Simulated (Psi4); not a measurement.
**wB97X/def2-SVP run of CH5FOSi (SMILES CO[SiH2]F)**

What is the vertical ionisation energy of CH5FOSi at wB97X/def2-SVP? 

The results are computed with Psi4 1.11.

7 further runs of the same task are left out: 7 that didn't finish. Runs told in other sessions of the task aren't counted.

## Step 1: The structure to begin with

The species is CH5FOSi (9 atoms), meant as a singlet with charge 0. As SMILES, `CO[SiH2]F`. The coordinates come from a PBE0-D4/def2-TZVP relaxation. This is one conformer, not always the lowest.

Bond lengths: C1–O2 1.412 Å, O2–Si3 1.623 Å, Si3–F4 1.598 Å, C1–H5 1.094 Å, C1–H6 1.091 Å, C1–H7 1.096 Å, Si3–H8 1.474 Å, Si3–H9 1.483 Å. Some angles: C1–O2–Si3 125.2°, O2–Si3–F4 111.1°, O2–C1–H5 110.6°, O2–C1–H6 108.3°, O2–C1–H7 111.7°, O2–Si3–H8 106.8°, O2–Si3–H9 110.6°, F4–Si3–H8 108.2°, F4–Si3–H9 105.9°, H5–C1–H6 108.8°.

## Step 2: Energy and forces at wB97X/def2-SVP

run.py

```python
import psi4

psi4.set_memory(2200000000)
psi4.set_num_threads(1)
psi4.set_output_file('ch5fosi.out', False)

geom = psi4.geometry("""
C     -0.52950126     2.17450785    -1.30088746
O     -1.40520035    -0.12132042    -0.26078221
Si     0.31917474    -2.13104415     1.28482479
F      2.27145080    -3.52471717    -0.54820955
H      0.35829207     1.85004188    -3.13845715
H     -2.14653990     3.42720730    -1.55524460
H      0.83790456     3.10576489    -0.05480206
H     -1.41389309    -4.04722644     2.32795361
H      1.87536421    -0.82051908     3.21310133
units au
symmetry c1
""")

psi4.set_options({
    'basis': 'def2-SVP',
    'puream': True,
    'e_convergence': 1e-09,
    'd_convergence': 1e-08,
    'scf_type': 'pk',
    'dft_radial_points': 99,
    'dft_spherical_points': 590,
})

result, w = psi4.gradient("wb97x", molecule=geom, return_wfn=True)
psi4.oeprop(w, "MULLIKEN_CHARGES", "WIBERG_LOWDIN_INDICES", "QUADRUPOLE", title="WB97X")
print('gradient / Eh bohr^-1')
print(result.np.round(6))
print(f'energy = {w.energy():.10f} Eh')
for k, v in sorted(psi4.core.scalar_variables().items()):
    print(f'{k:45s} {v:18.10f}')
```

Launch:

```
$ python run.py
```

ch5fosi.out, cut to the lines that bear on the results:

```text
[...]
  Running in c1 symmetry.
[...]
  Nuclear repulsion =  182.271974624346029
[...]
  Multiplicity = 1
[...]
  Nalpha       = 21
  Nbeta        = 21
[...]
    Number of basis functions: 85
[...]
   @RKS iter   1:  -505.31051201348703   -6.19258e-01   6.60723e-03 DIIS/ADIIS
[...]
   @RKS iter  11:  -505.43890504747441   -4.54747e-12   4.01105e-09 DIIS
[...]
    Orbital Energies [Eh]
    ---------------------
    Doubly Occupied:
       1A    -66.171384     2A    -24.727247     3A    -19.210044
       4A    -10.331151     5A     -5.433742     6A     -3.795714
       7A     -3.793446     8A     -3.791224     9A     -1.281480
      10A     -1.142243    11A     -0.821004    12A     -0.675069
      13A     -0.599536    14A     -0.585050    15A     -0.582044
      16A     -0.546784    17A     -0.543505    18A     -0.508727
      19A     -0.451395    20A     -0.421401    21A     -0.409134
[...]
  @RKS Final Energy:  -505.43890504747441
   => Energetics <=
    Nuclear Repulsion Energy =            182.2719746243460293
    One-Electron Energy =               -1060.6144646668899441
    Two-Electron Energy =                 407.3577393105140914
    DFT Exchange-Correlation Energy =     -34.4541543154445904
    Empirical Dispersion Energy =           0.0000000000000000
    VV10 Nonlocal Energy =                  0.0000000000000000
    Total Energy =                       -505.4389050474744067
[...]
  -Total Gradient:
     Atom            X                  Y                   Z
    ------   -----------------  -----------------  -----------------
       1        0.004293591406     0.007718694698    -0.002877971947
       2        0.005562747860    -0.011263477676     0.007561910764
       3        0.005176670668     0.002472560886    -0.017035192027
       4       -0.012614971352     0.008668797306     0.012104675822
       5       -0.002599117196     0.000143209028     0.005223599531
       6        0.003898872825    -0.004374610352     0.001222520565
       7       -0.003933964811    -0.003009936411    -0.003430346462
       8        0.000739193441     0.000945200916    -0.001253860973
       9       -0.000713803311    -0.001193440623    -0.001431502586
[...]
 Multipole Moments:
 ------------------------------------------------------------------------------------
     Multipole            Electronic (a.u.)      Nuclear  (a.u.)        Total (a.u.)
 ------------------------------------------------------------------------------------
 L = 1.  Multiply by 2.5417464519 to convert [e a0] to [Debye]
 Dipole X            :          1.9290265           -1.9439440           -0.0149175
 Dipole Y            :         -5.2998834            5.9446443            0.6447609
 Dipole Z            :         -0.3911207            0.5177225            0.1266018
 Magnitude           :                                                    0.6572421
 L = 2.  Multiply by 1.3450342976 to convert [e a0^2] to [Debye ang]
 Quadrupole XX       :        -99.0183899           74.0018296          -25.0165603
 Quadrupole XY       :         77.0836507          -76.3575366            0.7261140
[...]
  Mulliken Charges: (a.u.)
   Center  Symbol    Alpha    Beta     Spin     Total
       1     C     2.91841  2.91841  0.00000  0.16319
       2     O     4.24390  4.24390  0.00000 -0.48781
       3    SI     6.58577  6.58577  0.00000  0.82847
       4     F     4.67082  4.67082  0.00000 -0.34164
       5     H     0.47904  0.47904  0.00000  0.04192
       6     H     0.47807  0.47807  0.00000  0.04387
       7     H     0.48809  0.48809  0.00000  0.02381
       8     H     0.56239  0.56239  0.00000 -0.12478
       9     H     0.57352  0.57352  0.00000 -0.14703
   Total alpha = 21.00000, Total beta = 21.00000, Total charge = -0.00000
[...]
```

Standard output:

```text
gradient / Eh bohr^-1
[[ 0.004294  0.007719 -0.002878]
 [ 0.005563 -0.011263  0.007562]
 [ 0.005177  0.002473 -0.017035]
 [-0.012615  0.008669  0.012105]
 [-0.002599  0.000143  0.005224]
 [ 0.003899 -0.004375  0.001223]
 [-0.003934 -0.00301  -0.00343 ]
 [ 0.000739  0.000945 -0.001254]
 [-0.000714 -0.001193 -0.001432]]
energy = -505.4389050475 Eh
CURRENT ENERGY                                   -505.4389050475
CURRENT REFERENCE ENERGY                         -505.4389050475
DD SOLVATION ENERGY                                 0.0000000000
DFT FUNCTIONAL TOTAL ENERGY                      -505.4389050475
DFT TOTAL ENERGY                                 -505.4389050475
DFT VV10 ENERGY                                     0.0000000000
DFT XC ENERGY                                     -34.4541543154
GRID ELECTRONS ALPHA                               21.0000005174
GRID ELECTRONS BETA                                21.0000005174
GRID ELECTRONS TOTAL                               42.0000010348
NUCLEAR REPULSION ENERGY                          182.2719746243
ONE-ELECTRON ENERGY                             -1060.6144646669
PCM POLARIZATION ENERGY                             0.0000000000
PE ENERGY                                           0.0000000000
SCF ITERATION ENERGY                             -505.4389050475
SCF ITERATIONS                                     11.0000000000
SCF TOTAL ENERGY                                 -505.4389050475
TWO-ELECTRON ENERGY                               407.3577393105
XC GRID RADIAL POINTS                              99.0000000000
XC GRID SPHERICAL POINTS                          590.0000000000
XC GRID TOTAL POINTS                           499002.0000000000
```

It took 30 s on 1 thread of Intel Xeon Platinum 8259CL at 2.50GHz (Skylake/Cascade Lake), shared host; peak memory 1.4 GiB.

## Step 3: The doublet cation: a single-point energy at U-wB97X/def2-SVP

input.in

```
memory 2.2 GB

molecule {
  1 2
  C
  O 1 R2
  Si 2 R3 1 A3
  F 3 R4 2 A4 1 D4
  H 1 R5 2 A5 3 D5
  H 1 R6 5 A6 2 D6
  H 1 R7 6 A7 5 D7
  H 3 R8 4 A8 2 D8
  H 3 R9 8 A9 2 D9

  R2 = 1.411971
  R3 = 1.622544
  A3 = 125.16231
  R4 = 1.59753
  A4 = 111.11274
  D4 = -70.13521
  R5 = 1.093506
  A5 = 110.64255
  D5 = 82.54198
  R6 = 1.090769
  A6 = 108.82825
  D6 = -118.84614
  R7 = 1.096019
  A7 = 108.59726
  D7 = 118.27041
  R8 = 1.47444
  A8 = 108.18408
  D8 = 116.98007
  R9 = 1.483344
  A9 = 114.16085
  D9 = 122.64748
  symmetry c1
  no_reorient
  no_com
}

set reference uks
set puream true
set e_convergence 1e-09
set d_convergence 1e-08
set scf_type pk
set dft_radial_points 99
set dft_spherical_points 590
set maxiter 100

energy_value, wavefunction = energy("wb97x/def2-SVP", return_wfn=True)
oeprop(wavefunction, "MAYER_INDICES", "DIPOLE", "MULLIKEN_CHARGES", title="WB97X")
print_variables()
```

Launch:

```
$ psi4 -n 1 input.in input.out
```

input.out, cut to the lines that bear on the results:

```text
[...]
  Running in c1 symmetry.
[...]
  Nuclear repulsion =  182.271963020441149
[...]
  Multiplicity = 2
[...]
  Nalpha       = 21
  Nbeta        = 20
[...]
    Number of basis functions: 85
[...]
   @UKS iter   1:  -504.88247466423729   -1.91221e-01   5.92420e-03 DIIS/ADIIS
[...]
   @UKS iter  24:  -505.02366402918381   -2.04636e-11   8.17607e-09 DIIS
[...]
   @S^2 Observed:                7.565250229E-01
[...]
  @UKS Final Energy:  -505.02366402918381
   => Energetics <=
    Nuclear Repulsion Energy =            182.2719630204411487
    One-Electron Energy =               -1049.7586230545323360
    Two-Electron Energy =                 396.7232125742859239
    DFT Exchange-Correlation Energy =     -34.2602165693785210
    Empirical Dispersion Energy =           0.0000000000000000
    VV10 Nonlocal Energy =                  0.0000000000000000
    Total Energy =                       -505.0236640291838057
  UHF NO Occupations:
  HONO-2 :   19  A 1.9995469
  HONO-1 :   20  A 1.9979260
[...]
 Multipole Moments:
 ------------------------------------------------------------------------------------
     Multipole            Electronic (a.u.)      Nuclear  (a.u.)        Total (a.u.)
 ------------------------------------------------------------------------------------
 L = 1.  Multiply by 2.5417464519 to convert [e a0] to [Debye]
 Dipole X            :         -2.5590781            3.6635458            1.1044677
 Dipole Y            :         -1.9875638            2.7726126            0.7850487
 Dipole Z            :          2.8981691           -4.2751384           -1.3769693
 Magnitude           :                                                    1.9318889
[...]
  Mulliken Charges: (a.u.)
   Center  Symbol    Alpha    Beta     Spin     Total
       1     C     2.96334  2.95359  0.00975  0.08307
       2     O     4.42169  3.75106  0.67064 -0.17275
       3    SI     6.58915  6.61678 -0.02763  0.79407
       4     F     4.64568  4.62499  0.02069 -0.27067
       5     H     0.44954  0.36046  0.08908  0.18999
       6     H     0.42265  0.42108  0.00158  0.15627
       7     H     0.45411  0.37841  0.07570  0.16748
       8     H     0.50738  0.48114  0.02624  0.01149
       9     H     0.54646  0.41249  0.13396  0.04105
   Total alpha = 21.00000, Total beta = 20.00000, Total charge =  1.00000
[...]
```

It took 55 s on 1 thread of Intel Xeon Platinum 8259CL at 2.50GHz (Skylake/Cascade Lake), shared host; peak memory 1.4 GiB.

## Step 4: What came out

At wB97X/def2-SVP:

| quantity | value |
| --- | --- |
| singlet CH5FOSi: total energy | -505.43891 Eh |
| singlet CH5FOSi: dipole moment | 1.67 D |
| singlet CH5FOSi: HOMO energy | -11.13 eV |
| singlet CH5FOSi: LUMO energy | 3.66 eV |
| singlet CH5FOSi: HOMO–LUMO gap | 14.79 eV |
| singlet CH5FOSi: largest force on an atom | 1.003 eV/Å |
| doublet cation: total energy | -505.02366 Eh |
| doublet cation: HOMO energy (highest over α and β) | -17.63 eV |
| doublet cation: LUMO energy (lowest over α and β) | -11.45 eV |
| doublet cation: ⟨S²⟩ | 0.757 |
| vertical ionisation energy (to the doublet cation) | 11.299 eV |

In words: Removing an electron at fixed nuclei costs 11.30 eV (261 kcal/mol). The largest force (singlet CH5FOSi) is 1.00 eV/Å: the shape isn't a stationary point for this species at this level. The negative HOMO energy of the first species, 11.13 eV, lies 0.17 eV below that difference. Mulliken charges (doublet cation) run from -0.27 on F4 to +0.79 on Si3; they depend strongly on the basis.
